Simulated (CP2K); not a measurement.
# PM6 run of C2HF2Ge (SMILES C#[C][Ge]([F])[F])

What is the vertical doublet–quartet gap of C2HF2Ge at PM6? 

Program for the calculation: CP2K 2026.2.

3 further runs of the same task are left out: 2 that didn't finish, 1 set aside as unsound or not needed. Runs told in other sessions of the task aren't counted.

## (1) Starting point

C2HF2Ge: 6 atoms, total charge 0, spin state doublet. As SMILES, `C#[C][Ge]([F])[F]`. The coordinates come from a PBE0-D4/def2-TZVP relaxation.

Bond lengths: C1–C2 1.206 Å, C2–Ge3 1.892 Å, Ge3–F4 1.728 Å, Ge3–F5 1.728 Å, C1–H6 1.067 Å. Angles: C1–C2–Ge3 171.1°, C2–Ge3–F4 108.5°, C2–Ge3–F5 108.5°, F4–Ge3–F5 104.7°, C2–C1–H6 178.2°.

## (2) A single-point energy at PM6

File mol.inp:

```
&GLOBAL
   PROJECT_NAME mol
   RUN_TYPE ENERGY
   PRINT_LEVEL MEDIUM
&END GLOBAL

&FORCE_EVAL
   METHOD Quickstep
   &DFT
      MULTIPLICITY 2
      UKS T
      ! Quickstep
      &QS
         METHOD PM6
         EPS_DEFAULT 1.0E-10
         &SE
            &COULOMB
               CUTOFF [angstrom] 50
               RC_RANGE [angstrom] 0
            &END COULOMB
            &EXCHANGE
               CUTOFF [angstrom] 50
               RC_RANGE [angstrom] 0
            &END EXCHANGE
         &END SE
      &END QS
      ! cluster boundary conditions
      &POISSON
         PERIODIC NONE
         POISSON_SOLVER ANALYTIC
      &END POISSON
      ! SCF settings
      &SCF
         SCF_GUESS ATOMIC
         EPS_SCF 1.0E-07
         MAX_SCF 150
         ADDED_MOS 8
         &DIAGONALIZATION
            ALGORITHM STANDARD
         &END DIAGONALIZATION
         &MIXING
            METHOD DIRECT_P_MIXING
            ALPHA 0.4
         &END MIXING
      &END SCF
      ! extra output
      &PRINT
         &MOMENTS
            PERIODIC F
            REFERENCE COM
            MAX_MOMENT 1
         &END MOMENTS
         &MO ON
            ENERGIES T
            OCCUPATION_NUMBERS T
            NDIGITS 6
            &EACH
               QS_SCF 0
            &END EACH
            ADD_LAST NUMERIC
         &END MO
         &HIRSHFELD OFF
         &END HIRSHFELD
      &END PRINT
   &END DFT
   ! structure
   &SUBSYS
      ! vacuum box
      &CELL
         ABC 17.4 18.6 20.8
         PERIODIC NONE
      &END CELL
      &COORD
         UNIT bohr
         C     -0.3592369     0.9796340     3.1991174
         C     -0.2483100     0.3858821     1.0021218
         Ge    -0.5472647    -0.2639947    -2.5002966
         F     -0.5226982    -3.4971272    -2.9576104
         F      2.1597680     0.8014328    -3.9839206
         H     -0.4028896     1.4734195     5.1532831
      &END COORD
      &TOPOLOGY
         &CENTER_COORDINATES
         &END CENTER_COORDINATES
      &END TOPOLOGY
   &END SUBSYS
&END FORCE_EVAL
```

On the command line:

```bash
OMP_NUM_THREADS=1 cp2k.psmp -i mol.inp > mol.out 2>&1
```

The log of the run (excerpt; [...] marks lines left out):

```text
CP2K| version string:                                       CP2K version 2026.2
[...]
 GLOBAL| Method name                                                        CP2K
[...]
 GLOBAL| Run type                                                         ENERGY
[...]
 *** WARNING in qs_environment.F:2210 :: More added MOs requested than     ***
 *** available. The full set of unoccupied MOs will be used. Use           ***
 *** 'ADDED_MOS -1' to always use all available MOs and to get rid of this ***
[...]
                             - Atoms:                                          6
[...]
                             - Spherical basis functions:                     21
[...]
 Number of electrons:                                                         14
[...]
     1 P_Mix/Diag. 0.40E+00    0.0     0.47783201       -42.5321488411 -4.25E+01
[...]
    49 DIIS/Diag.  0.11E-06    0.0     0.00000010       -47.0490956773 -9.24E-14
  *** SCF run converged in    49 steps ***
  Core-core repulsion energy [eV]:                           1482.75729514857744
  Core Hamiltonian energy [eV]:                             -2158.14588053756643
  Two-electron integral energy [eV]:                        -1209.76483437760407
  Electronic energy [eV]:                                   -2763.02829772636869
  Total energy [eV]:                                        -1280.27100257779102
  Atomic reference energy [eV]:                              1277.23760650303893
  Heat of formation [kcal/mol]:                               -69.95178081718078
[...]
 SE_DIPOLE| Moment [Debye]          2.61456179      -2.08037084      -1.88319678
 SE_DIPOLE| Derivative [a.u.]       0.00000000       0.00000000       0.00000000
 ENERGY| Total FORCE_EVAL ( QS ) energy [hartree]            -47.049095677260944
[...]
```

Wall time 0.3 s (1 thread of Arm Neoverse V2, shared host).

## (3) The quartet at the same level

File run.inp:

```
&force_eval
    method Quickstep
    &dft
        multiplicity 4
        uks T
        &qs
            method PM6
            eps_default 1.0E-10
            &se
                &coulomb
                    cutoff [angstrom] 50
                    rc_range [angstrom] 0
                &end
                &exchange
                    cutoff [angstrom] 50
                    rc_range [angstrom] 0
                &end
            &end
        &end
        ! cluster boundary conditions
        &poisson
            periodic NONE
            poisson_solver ANALYTIC
        &end
        ! SCF settings
        &scf
            scf_guess ATOMIC
            eps_scf 1.0E-07
            max_scf 40
            &ot
                minimizer CG
                preconditioner FULL_SINGLE_INVERSE
            &end
            &outer_scf
                eps_scf 1.0E-07
                max_scf 10
            &end
        &end
        &print
            &moments
                periodic F
                reference COM
                max_moment 1
            &end
            &mo_cubes
                nlumo 3
                nhomo -1
                write_cube F
            &end
            &hirshfeld OFF
            &end
        &end
    &end
    ! structure
    &subsys
        ! vacuum box
        &cell
            abc 17.4 18.6 20.8
            periodic NONE
        &end
        &coord
            UNIT bohr
            C     -0.3592369     0.9796340     3.1991174
            C     -0.2483100     0.3858821     1.0021218
            Ge    -0.5472647    -0.2639947    -2.5002966
            F     -0.5226982    -3.4971272    -2.9576104
            F      2.1597680     0.8014328    -3.9839206
            H     -0.4028896     1.4734195     5.1532831
        &end
        &topology
            &center_coordinates
            &end
        &end
    &end
&end
&global
    project_name run
    run_type ENERGY
    print_level MEDIUM
&end
```

On the command line:

```bash
OMP_NUM_THREADS=1 cp2k.psmp run.inp > run.out
```

The log of the run (excerpt; [...] marks lines left out):

```text
CP2K| version string:                                       CP2K version 2026.2
[...]
 GLOBAL| Method name                                                        CP2K
[...]
 GLOBAL| Run type                                                         ENERGY
[...]
                             - Atoms:                                          6
[...]
                             - Spherical basis functions:                     21
[...]
 Number of electrons:                                                         15
[...]
     1 OT CG       0.80E-01    0.0     0.19936085       -42.6111994441 -4.26E+01
[...]
    40 OT CG       0.61E+00    0.0     0.00000009       -46.9143097205 -4.45E-12
  *** SCF run converged in    40 steps ***
  Core-core repulsion energy [eV]:                           1482.75729514857744
  Core Hamiltonian energy [eV]:                             -2153.82285015627303
  Two-electron integral energy [eV]:                        -1211.07547032381626
  Electronic energy [eV]:                                   -2759.36058531818162
  Total energy [eV]:                                        -1276.60329016960395
  Atomic reference energy [eV]:                              1277.23760650303893
  Heat of formation [kcal/mol]:                                14.62768330668442
[...]
 SE_DIPOLE| Moment [Debye]          2.60089785      -2.04910898      -1.78786078
 SE_DIPOLE| Derivative [a.u.]       0.00000000       0.00000000       0.00000000
 *** WARNING in qs_scf_post_se.F:140 :: Printing of MO cube files not ***
 *** implemented for Semi-Empirical method.                           ***
 ENERGY| Total FORCE_EVAL ( QS ) energy [hartree]            -46.914309720489271
[...]
```

Run time: 1.9 s. Hardware: 1 thread of Arm Neoverse V2, shared host.

## (4) What came out

Level: PM6.

| quantity | value |
| --- | --- |
| doublet: total energy | -47.04910 Eh |
| doublet: dipole moment | 3.84 D |
| doublet: HOMO energy (highest over α and β) | -8.78 eV |
| doublet: LUMO energy (lowest over α and β) | -2.43 eV |
| doublet: heat of formation | -70.0 kcal/mol |
| quartet: total energy | -46.91431 Eh |
| quartet: dipole moment | 3.76 D |
| quartet: heat of formation | 14.6 kcal/mol |
| vertical energy of the quartet above the doublet | 3.668 eV |

**Reading.** At this shape the quartet lies 3.67 eV (354 kJ/mol) above the doublet.
